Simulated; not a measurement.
# In3P3Ru: one candidate structure, part 2 of 2

Where does In3P3Ru go from the start given, Ca3PCl3 type (Pm-3m, No. 221)?

DFT PBE, scalar-relativistic, plane waves, PAW.

### 4 Full relaxation

Contents of input.yaml:

```yaml
crystal:
  lattice:
    - [5.4315619092, 0.0, 0.0]
    - [0.0, 5.4315619092, 0.0]
    - [0.0, 0.0, 5.4315619092]
  atoms:
    - { symbol: In, position: [0.5, 0.0, 0.0] }
    - { symbol: In, position: [0.0, 0.5, 0.0] }
    - { symbol: In, position: [0.0, 0.0, 0.5] }
    - { symbol: P, position: [0.0, 0.5, 0.5] }
    - { symbol: P, position: [0.5, 0.0, 0.5] }
    - { symbol: P, position: [0.5, 0.5, 0.0] }
    - { symbol: Ru, position: [0.0, 0.0, 0.0] }
basis:
  ecutwfc: 420
kpoints:
  mp_grid: { grid: [8, 8, 8] }
hamiltonian:
  xc: pbe
scf:
  occupations: { method: gaussian, width: 0.1 }
output:
  forces: true
  stress: true
  eigenvalues: true
relax:
  adjacent_minimum: "off"
  f_tol: 0.01
  max_steps: 80
  cell: { stress_tol: 0.05 }
```

Command:

```bash
$ dft run input.yaml --threads 1 --pin off --max-ram 2560MiB --backend cpu --events-out ev --progress --plain --runs-dir out
```

Standard output, cut to the lines that bear on the results:

```text
Warning: RAYON_NUM_THREADS=1 ignored (pool sized by the plan → 1); use --threads N
[...]
Pseudopotentials: kind: paw
Pseudopotential: In, paw, valence charge 13, recommended cutoff 420 eV (normal), In.paw
Pseudopotential: P, paw, valence charge 5, recommended cutoff 420 eV (normal), P.paw
Pseudopotential: Ru, paw, valence charge 16, recommended cutoff 420 eV (normal), Ru.paw
Functional definition: PBE
[...]
Crystal: 7 atoms, lattice volume = 160.241 Å³
Basis set: ecut = 420 eV, 3119 PW (Γ), exchange–correlation on 80×80×80 points (8 copies of the dense FFT grid, shifted against one another)
Bands: 42, of which v1, the nominal top of the filled ones, is band 35 counted from 1 (34 counted from 0)
Symmetry: 48 space group operations
Space group: Pm-3m (ITA 221), of the structure as read, at distance tolerance 5.4e-5 Å
k-points: 35 of 512
[...]
  P = ⅓ Tr σ = -0.0005 GPa (-0.005 kbar)
--- Band table (eV; the first three rows and the last of 35) ---
[...]
--- Relaxed structure (3 steps of the walk, 3 accepted, 1 SCFs on fresh bases) ---
  F+E_penalty+E_count = -24933.66316688 eV   max|allowed force component| = 8.123e-30 eV/Å   (the final SCF, on the basis selected at the relaxed cell)
  cell:  # Å, volume = 160.6540 Å³
    - [5.436222347521318, 8.265449344661888e-34, -2.728400754548584e-34]
    - [8.265449344661888e-34, 5.436222347521318, 0.0]
    - [-2.728400754548584e-34, 0.0, 5.436222347521318]
  atoms:
    - { symbol: In, position: [0.5, -2.6438988512232e-47, -1.151427037107718e-47] }
    - { symbol: In, position: [1.1652185030117936e-46, 0.5, 1.9195818870994535e-48] }
    - { symbol: In, position: [9.93840829800682e-47, 3.1193205665366124e-48, 0.5] }
    - { symbol: P, position: [1.6120513072450069e-46, 0.5, 0.5] }
    - { symbol: P, position: [0.5, 1.7510885274640029e-46, 0.5] }
    - { symbol: P, position: [0.5, 0.5, 2.8796366986533316e-47] }
    - { symbol: Ru, position: [-1.0888828254571655e-46, -1.0989606303644375e-47, -4.798954717748635e-48] }
```

Run time: 68 s. Hardware: 1 thread of Arm Neoverse V2, shared host; peak memory 0.52 GiB.

Relaxation path:

```
step  energy from step 1 (eV/cell)  largest force component (eV/Å)  pressure (GPa)  volume (Å³)
   1                        0.0000                          0.0000            0.17       160.24
   2                        0.0001                          0.0000           -0.12       160.94
   3                       -0.0001                          0.0000            0.00       160.65
   4                       -0.0002                          0.0000            0.00       160.65
```

Step 1 is the start. Step 4 repeats the geometry before it on a plane-wave basis chosen anew for that cell, so its energy need not be comparable with the rows above.

|  | before | after | change |
| --- | --- | --- | --- |
| a (Å) | 5.432 | 5.436 | +0.1 % |
| b (Å) | 5.432 | 5.436 | +0.1 % |
| c (Å) | 5.432 | 5.436 | +0.1 % |
| volume (Å³/atom) | 22.89 | 22.95 | +0.3 % |
| shortest distance (Å) | 2.716 | 2.718 | +0.1 % |
| space group (0.01 Å) | Pm-3m | Pm-3m | same |

The run keeps the 48 symmetry operations of the start, so it could not have lowered the symmetry.

### 5 Changing settings: hubbard.sites [{species: Ru, l: d, u_eff: 6.0}], hubbard.double_counting fll

Edit input.yaml of step 4 so:

```diff
@@ -19,2 +19,3 @@
   xc: pbe
+  hubbard: { sites: [{ species: Ru, l: d, u_eff: 6.0 }], double_counting: fll }
 scf:
@@ -23,4 +24,4 @@
   forces: true
+  eigenvalues: true
   stress: true
-  eigenvalues: true
 relax:
```

Command:

```bash
$ dft run input.yaml --threads 1 --pin off --max-ram 2560MiB --backend cpu --events-out ev --progress --plain --runs-dir out
```

Standard output, cut to the lines that bear on the results:

```text
Warning: RAYON_NUM_THREADS=1 ignored (pool sized by the plan → 1); use --threads N
In: projections on atomic orbitals take those of the free atom [Kr] 4d10 5s2 5p1, of charge +0.00 (hamiltonian.pseudopotentials.projection_atoms); the dataset's partial waves leave at most 3.8e-6 of an orbital's norm unspanned inside its sphere
P: projections on atomic orbitals take those of the free atom [Ne] 3s2 3p3, of charge +0.00 (hamiltonian.pseudopotentials.projection_atoms); the dataset's partial waves leave at most 1.0e-7 of an orbital's norm unspanned inside its sphere
Ru: projections on atomic orbitals take those of the free atom [Ar 3d10] 4s2 4p6 4d7 5s1, of charge +0.00 (hamiltonian.pseudopotentials.projection_atoms); the dataset's partial waves leave at most 8.1e-6 of an orbital's norm unspanned inside its sphere
[...]
Pseudopotentials: kind: paw
[...]
  atom   7  Ru     0.00000000    -0.00000000    -0.00000000
[...]
--- Stress (GPa, compression-positive) ---
       -0.022868       0.000000      -0.000000
       -0.000000      -0.022868       0.000000
        0.000000       0.000000      -0.022868
  P = ⅓ Tr σ = -0.0229 GPa (-0.229 kbar)
--- Band table (eV; the first three rows and the last of 35) ---
[...]
Occupation matrices written to <dir>
--- Relaxed structure (1 steps of the walk, 1 accepted, 1 SCFs on fresh bases) ---
  F+E_penalty+E_count = -24929.08378577 eV   max|allowed force component| = 5.078e-27 eV/Å   (the final SCF, on the basis selected at the relaxed cell)
  cell:  # Å, volume = 160.2412 Å³
    - [5.4315619092, 0.0, 0.0]
    - [0.0, 5.4315619092, 0.0]
    - [0.0, 0.0, 5.4315619092]
  atoms:
    - { symbol: In, position: [0.5, 0.0, 0.0] }
    - { symbol: In, position: [0.0, 0.5, 0.0] }
    - { symbol: In, position: [0.0, 0.0, 0.5] }
    - { symbol: P, position: [0.0, 0.5, 0.5] }
    - { symbol: P, position: [0.5, 0.0, 0.5] }
    - { symbol: P, position: [0.5, 0.5, 0.0] }
    - { symbol: Ru, position: [0.0, 0.0, 0.0] }
```

It took 51 s on 1 thread of Arm Neoverse V2, shared host; peak memory 0.67 GiB.

| run | ending | energy change | pressure (GPa) | gap (eV) | force (eV/Å) | cycles | time |
| --- | --- | --- | --- | --- | --- | --- | --- |
| step 4 | converged | 0 | 0.0 | 0.00 | 0.00 | - | 68 s |
| variant | converged | +654.2 meV/atom (U changed: no physical gain or loss) | 0.0 | 0.00 | 0.00 | - | 51 s |

Changing the Hubbard U moves the energy by +654.2 meV/atom, and the final volume goes from 160.65 to 160.24 Å³. The U term adds an energy of its own, so the shift says nothing about which run is better.

### 6 Results

This closing draws on all 2 parts. Changes of volume or cell count from the first structure of part 1.

Formation energies count from the elements, computed with the same settings in runs not shown here.

| quantity | value |
| --- | --- |
| cell | a = 5.436 Å, b = 5.436 Å, c = 5.436 Å, α = 90.00°, β = 90.00°, γ = 90.00° |
| space group | Pm-3m (No. 221) |
| volume | 22.95 Å³/atom |
| gap on the mesh | none (metal) |
| formation energy from the elements | +0.802 eV/atom |

In words: The space group stayed Pm-3m, and from the first guess the volume went from 20.71 to 22.95 Å³/atom. The formation energy of +0.80 eV/atom is positive, so the elements lie lower than this structure; another structure of the compound can lie lower.
